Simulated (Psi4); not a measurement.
# B2O2 (diboron dioxide) at CAM-B3LYP/def2-QZVPD (density fitting, sweep point 6)

Aim: the vertical ionisation energy of B2O2 (diboron dioxide) at CAM-B3LYP/def2-QZVPD (density fitting, sweep point 6), from 2 runs. The job is set up through a Python script.

Program for the calculation: Psi4 1.11.

## (1) The system as given

The species is B2O2 (4 atoms), meant as a singlet with charge 0. SMILES: `O=BB=O`. The coordinates come from a GFN2-xTB relaxation.

Bond lengths: O1–B2 1.188 Å, B2–B3 1.619 Å, B3–O4 1.188 Å. Angles: O1–B2–B3 179.4°, B2–B3–O4 179.6°.

## (2) A single-point energy at CAM-B3LYP/def2-QZVPD (density fitting, sweep point 6)

job.py reads:

```python
import psi4

psi4.set_memory('1600 MB')
psi4.set_num_threads(1)
psi4.set_output_file('b2o2.out', False)

geom = psi4.geometry("""
0 1
O     -0.733460     0.451810     1.802120
B     -0.300580     0.189000     0.727450
B      0.295060    -0.182970    -0.731290
O      0.738970    -0.457840    -1.798280
symmetry c1
""")

psi4.set_options({
    'basis': 'def2-QZVPD',
    'puream': True,
    'scf_type': 'df',
    'dft_radial_points': 99,
    'dft_spherical_points': 590,
})

result, w = psi4.energy('cam-b3lyp', return_wfn=True)
print('E =', round(result, 9))
```

Command:

```bash
$ python job.py
```

b2o2.out:

```text
[...]
  Running in c1 symmetry.
[...]
  Nuclear repulsion =   67.367912062511181
[...]
  Multiplicity = 1
[...]
  Nalpha       = 13
  Nbeta        = 13
[...]
    Number of basis functions: 258
[...]
   @DF-RKS iter   1:  -199.93896450420007   -9.70203e-01   3.73518e-03 ADIIS/DIIS
[...]
   @DF-RKS iter   8:  -200.25150531097449   -5.79569e-08   2.92459e-07 DIIS
[...]
    Orbital Energies [Eh]
    ---------------------
    Doubly Occupied:
       1A    -19.242342     2A    -19.242336     3A     -6.892274
       4A     -6.891661     5A     -1.110173     6A     -1.109346
       7A     -0.615271     8A     -0.530319     9A     -0.518393
      10A     -0.484767    11A     -0.484767    12A     -0.459963
      13A     -0.459962
[...]
  @DF-RKS Final Energy:  -200.25150531097449
   => Energetics <=
    Nuclear Repulsion Energy =             67.3679120625111807
    One-Electron Energy =                -406.4062049551493487
    Two-Electron Energy =                 157.3592153113149834
    DFT Exchange-Correlation Energy =     -18.5724277296512668
    Empirical Dispersion Energy =           0.0000000000000000
    VV10 Nonlocal Energy =                  0.0000000000000000
    Total Energy =                       -200.2515053109744940
[...]
 Multipole Moments:
 ------------------------------------------------------------------------------------
     Multipole            Electronic (a.u.)      Nuclear  (a.u.)        Total (a.u.)
 ------------------------------------------------------------------------------------
 L = 1.  Multiply by 2.5417464519 to convert [e a0] to [Debye]
 Dipole X            :         -0.0159135            0.0062520           -0.0096615
 Dipole Y            :          0.0174120           -0.0068359            0.0105762
 Dipole Z            :         -0.0111630            0.0043532           -0.0068098
 Magnitude           :                                                    0.0158610
[...]
```

Standard output:

```text
E = -200.251505311
```

Run time: 21 s. Hardware: 1 thread of Intel Xeon Platinum 8488C (Sapphire Rapids), shared host; peak memory 1.3 GiB.

## (3) The doublet cation at the same level

b2o2.py reads:

```python
import psi4

psi4.set_memory('1600 MB')
psi4.set_num_threads(1)
psi4.set_output_file('output.dat', False)

m = psi4.geometry("""
1 2
O     -0.733460     0.451810     1.802120
B     -0.300580     0.189000     0.727450
B      0.295060    -0.182970    -0.731290
O      0.738970    -0.457840    -1.798280
symmetry c1
""")

psi4.set_options({
    'reference': 'uks',
    'puream': True,
    'scf_type': 'df',
    'dft_radial_points': 99,
    'dft_spherical_points': 590,
    'maxiter': 150,
})

E = psi4.energy('cam-b3lyp/def2-QZVPD', molecule=m)
print(f'total energy {E:.8f} hartree = {E * 27.211386:.5f} eV')
```

Command:

```bash
$ python b2o2.py
```

output.dat:

```text
[...]
  Running in c1 symmetry.
[...]
  Nuclear repulsion =   67.367912062511181
[...]
  Multiplicity = 2
[...]
  Nalpha       = 13
  Nbeta        = 12
[...]
    Number of basis functions: 258
[...]
   @DF-UKS iter   1:  -199.61849845730274   -6.49737e-01   2.34029e-03 DIIS/ADIIS
[...]
   @DF-UKS iter   9:  -199.74600403988671   -4.65477e-07   7.84697e-07 DIIS
[...]
   @S^2 Observed:                8.126428192E-01
[...]
    Orbital Energies [Eh]
    ---------------------
    Alpha Occupied:
       1A    -19.574591     2A    -19.574318     3A     -7.194329
       4A     -7.193699     5A     -1.439118     6A     -1.438482
       7A     -0.884637     8A     -0.831443     9A     -0.817527
      10A     -0.815234    11A     -0.801695    12A     -0.781098
      13A     -0.763194
    Alpha Virtual:
      14A     -0.317017    15A     -0.307918    16A     -0.162329
      17A     -0.153475    18A     -0.099451    19A     -0.088330
      20A     -0.085647    21A     -0.083771    22A     -0.064277
      23A     -0.057876    24A     -0.057837    25A     -0.051576
[...]
  @DF-UKS Final Energy:  -199.74600403988671
   => Energetics <=
    Nuclear Repulsion Energy =             67.3679120625111807
    One-Electron Energy =                -398.4954705684048690
    Two-Electron Energy =                 149.7371102036189825
    DFT Exchange-Correlation Energy =     -18.3555557376119935
    Empirical Dispersion Energy =           0.0000000000000000
    VV10 Nonlocal Energy =                  0.0000000000000000
    Total Energy =                       -199.7460040398867136
[...]
 Multipole Moments:
 ------------------------------------------------------------------------------------
     Multipole            Electronic (a.u.)      Nuclear  (a.u.)        Total (a.u.)
 ------------------------------------------------------------------------------------
 L = 1.  Multiply by 2.5417464519 to convert [e a0] to [Debye]
 Dipole X            :         -0.0168256            0.0062520           -0.0105736
 Dipole Y            :          0.0185993           -0.0068359            0.0117634
 Dipole Z            :         -0.0093899            0.0043532           -0.0050367
 Magnitude           :                                                    0.0165996
[...]
```

On the terminal:

```text
total energy -199.74600404 hartree = -5435.36562 eV
```

It took 37 s on 1 thread of Intel Xeon Platinum 8488C (Sapphire Rapids), shared host; peak memory 1.3 GiB.

## (4) Summary of results

At CAM-B3LYP/def2-QZVPD (density fitting, sweep point 6):

| quantity | value |
| --- | --- |
| singlet B2O2: total energy | -200.25151 Eh |
| singlet B2O2: dipole moment | 0.04 D |
| singlet B2O2: HOMO energy | -12.52 eV |
| singlet B2O2: LUMO energy | -1.33 eV |
| singlet B2O2: HOMO–LUMO gap | 11.19 eV |
| doublet cation: total energy | -199.74600 Eh |
| doublet cation: HOMO energy (highest over α and β) | -18.75 eV |
| doublet cation: LUMO energy (lowest over α and β) | -15.03 eV |
| doublet cation: ⟨S²⟩ | 0.813 |
| vertical ionisation energy (to the doublet cation) | 13.755 eV |

**Reading.** The vertical ionisation energy comes to 13.76 eV (317 kcal/mol). The negative HOMO energy of the first species, 12.52 eV, lies 1.24 eV below that difference.
